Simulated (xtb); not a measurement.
# MgSiNH5O (SMILES [NH2][Mg][O][SiH3]) at GFN0-xTB

Aim: the energy change on altering one bond length of MgSiNH5O at GFN0-xTB, from 2 runs. 

The calculation is run with xtb 6.7.1.

20 further runs of the same task are left out: 20 set aside as unsound or not needed.

**1. The system as given**

MgSiNH5O: 9 atoms, total charge 0, spin state singlet. As SMILES, `[NH2][Mg][O][SiH3]`. The coordinates come from a PBE0-D4/def2-TZVP relaxation.

Bond lengths: N1–Mg2 1.877 Å, Mg2–O3 1.794 Å, O3–Si4 1.610 Å, N1–H5 1.009 Å, N1–H6 1.009 Å, Si4–H7 1.493 Å, Si4–H8 1.493 Å, Si4–H9 1.493 Å. Some angles: N1–Mg2–O3 180.0°, Mg2–O3–Si4 179.7°, Mg2–N1–H5 126.4°, Mg2–N1–H6 126.4°, O3–Si4–H7 111.5°, O3–Si4–H8 111.5°, O3–Si4–H9 111.5°, H5–N1–H6 107.3°, H7–Si4–H8 107.4°, H7–Si4–H9 107.4°.

**2. Energy and gradient at GFN0-xTB**

Input file xcontrol:

```
$chrg 0
$spin 0
$end
```

Input file in.coord:

```
$coord angs
    -0.3482000     2.5877000    -1.4940000  N
    -0.1220000     0.9730000    -0.5651000  Mg
     0.0934000    -0.5709000     0.3232000  O
     0.2792000    -1.9567000     1.1212000  Si
    -0.3713000     3.5117000    -1.0903000  H
    -0.4692000     2.6929000    -2.4898000  H
    -0.4004000    -3.0869000     0.4206000  H
     1.7209000    -2.3204000     1.2593000  H
    -0.2940000    -1.8765000     2.4978000  H
$end
```

Command:

```sh
$ xtb in.coord -I xcontrol --grad --json --gfn 0 > in.out 2> xtb.err
```

Log:

```text
* xtb version 6.7.1
[...]
          :  # basis functions                  38          :
[...]
          :  # electrons                        22          :
[...]
 Zeroth order Hamiltonian       ...        0 min,  0.000 sec ( 11.881%)
[...]
         ::                     SUMMARY                     ::
         :::::::::::::::::::::::::::::::::::::::::::::::::::::
         :: total energy             -11.588258901270 Eh    ::
         :: gradient norm              0.029690356352 Eh/a0 ::
         :: HOMO-LUMO gap              5.243069264101 eV    ::
         ::.................................................::
         :: H0 energy                -11.499251106501 Eh    ::
         :: repulsion energy           0.091584925208 Eh    ::
         :: electrostat energy        -0.178955500408 Eh    ::
         :: -> Gsolv                   0.000000000000 Eh    ::
         ::    -> Gsasa                0.000000000000 Eh    ::
         ::    -> Gshift               0.000000000000 Eh    ::
         :: dispersion energy         -0.001637219569 Eh    ::
         :: short-range corr.         -0.000000000000 Eh    ::
         :: add. restraining           0.000000000000 Eh    ::
         :: total charge               0.000000000000 e     ::
         :::::::::::::::::::::::::::::::::::::::::::::::::::::
[...]
        11        2.0000           -0.4396513             -11.9635 (HOMO)
        12                         -0.2469720              -6.7205 (LUMO)
[...]
     #   Z          covCN         q      C6AA      α(0)
     1   7 N        2.467    -1.087    55.624    11.161
     2  12 Mg       1.554     0.430    92.569    23.687
     3   8 O        1.469    -0.535    23.704     6.574
     4  14 Si       3.596     0.601   134.766    21.523
     5   1 H        0.864     0.402     0.476     1.080
     6   1 H        0.864     0.402     0.476     1.080
     7   1 H        0.909    -0.071     4.643     3.371
     8   1 H        0.909    -0.071     4.641     3.370
     9   1 H        0.909    -0.071     4.643     3.371
[...]
     #   Z sym  total        # sym  WBO       # sym  WBO       # sym  WBO
 ---------------------------------------------------------------------------
     1   7 N    2.316 --     5 H    0.989     6 H    0.989     2 Mg   0.332
     2  12 Mg   0.726 --     3 O    0.388     1 N    0.332
     3   8 O    1.902 --     4 Si   1.469     2 Mg   0.388
     4  14 Si   4.128 --     3 O    1.469     8 H    0.884     9 H    0.884
                             7 H    0.884
     5   1 H    0.986 --     1 N    0.989
     6   1 H    0.986 --     1 N    0.989
     7   1 H    0.906 --     4 Si   0.884
     8   1 H    0.906 --     4 Si   0.884
     9   1 H    0.906 --     4 Si   0.884
 ---------------------------------------------------------------------------
[...]
          | TOTAL ENERGY              -11.588258901270 Eh   |
          | GRADIENT NORM               0.029690356352 Eh/α |
          | HOMO-LUMO GAP               5.243069264101 eV   |
           -------------------------------------------------
[...]
```

Standard error:

```text
normal termination of xtb
```

It took 0.044 s on 1 thread of AMD EPYC 7R13 (Zen 3), shared host.

**3. The distorted shape**

xcontrol is that of step 2.

Input file struc.xyz:

```xyz
9
start
N     -0.56450     2.64226    -1.51472
Mg    -0.33830     1.02756    -0.58582
O     -0.12290    -0.51634     0.30248
Si     0.06290    -1.90214     1.10048
H     -0.58760     3.56626    -1.11102
H     -0.68550     2.74746    -2.51052
H     -0.61670    -3.03234     0.39988
H      1.72090    -2.32040     1.25930
H     -0.51030    -1.82194     2.47708
```

Command:

```sh
$ xtb struc.xyz -I xcontrol --gfn 0 --grad > xtb.out
```

Log, shortened:

```text
* xtb version 6.7.1
[...]
          :  # basis functions                  38          :
[...]
          :  # electrons                        22          :
[...]
 Zeroth order Hamiltonian       ...        0 min,  0.000 sec ( 10.676%)
[...]
         ::                     SUMMARY                     ::
         :::::::::::::::::::::::::::::::::::::::::::::::::::::
         :: total energy             -11.577602241370 Eh    ::
         :: gradient norm              0.050698118408 Eh/a0 ::
         :: HOMO-LUMO gap              5.247283560944 eV    ::
         ::.................................................::
         :: H0 energy                -11.481516982377 Eh    ::
         :: repulsion energy           0.084774934905 Eh    ::
         :: electrostat energy        -0.179185479677 Eh    ::
         :: -> Gsolv                   0.000000000000 Eh    ::
         ::    -> Gsasa                0.000000000000 Eh    ::
         ::    -> Gshift               0.000000000000 Eh    ::
         :: dispersion energy         -0.001674714222 Eh    ::
         :: short-range corr.         -0.000000000000 Eh    ::
         :: add. restraining           0.000000000000 Eh    ::
         :: total charge              -0.000000000000 e     ::
         :::::::::::::::::::::::::::::::::::::::::::::::::::::
[...]
        11        2.0000           -0.4398286             -11.9683 (HOMO)
        12                         -0.2469945              -6.7211 (LUMO)
[...]
          | TOTAL ENERGY              -11.577602241370 Eh   |
          | GRADIENT NORM               0.050698118408 Eh/α |
          | HOMO-LUMO GAP               5.247283560944 eV   |
           -------------------------------------------------
[...]
```

Standard error:

```text
normal termination of xtb
```

It took 0.07 s on 1 thread of AMD EPYC 7R13 (Zen 3), shared host.

**4. Summary of results**

Level: GFN0-xTB.

| quantity | value |
| --- | --- |
| first shape: total energy | -11.58826 Eh |
| first shape: dipole moment | 3.42 D |
| first shape: HOMO energy | -11.96 eV |
| first shape: LUMO energy | -6.72 eV |
| first shape: HOMO–LUMO gap | 5.24 eV |
| first shape: dispersion energy | -4.30 kJ/mol |
| first shape: largest force on an atom | 0.929 eV/Å |
| first shape: mean polarisability (D4 model) | 75.2 bohr³ |
| distorted shape: total energy | -11.57760 Eh |
| distorted shape: dipole moment | 3.94 D |
| distorted shape: HOMO energy | -11.97 eV |
| distorted shape: LUMO energy | -6.72 eV |
| distorted shape: HOMO–LUMO gap | 5.25 eV |
| distorted shape: dispersion energy | -4.40 kJ/mol |
| distorted shape: largest force on an atom | 1.865 eV/Å |
| distorted shape: mean polarisability (D4 model) | 77.0 bohr³ |
| energy change with the Si4–H8 bond stretched from 1.493 to 1.717 Å | 0.290 eV |

What this shows: With the Si4–H8 bond stretched from 1.493 to 1.717 Å the energy rises by 0.29 eV (28.0 kJ/mol). The first shape isn't relaxed at this level, so the change isn't measured from a minimum. The largest force (first shape) is 0.93 eV/Å: the shape isn't a stationary point for this species at this level.
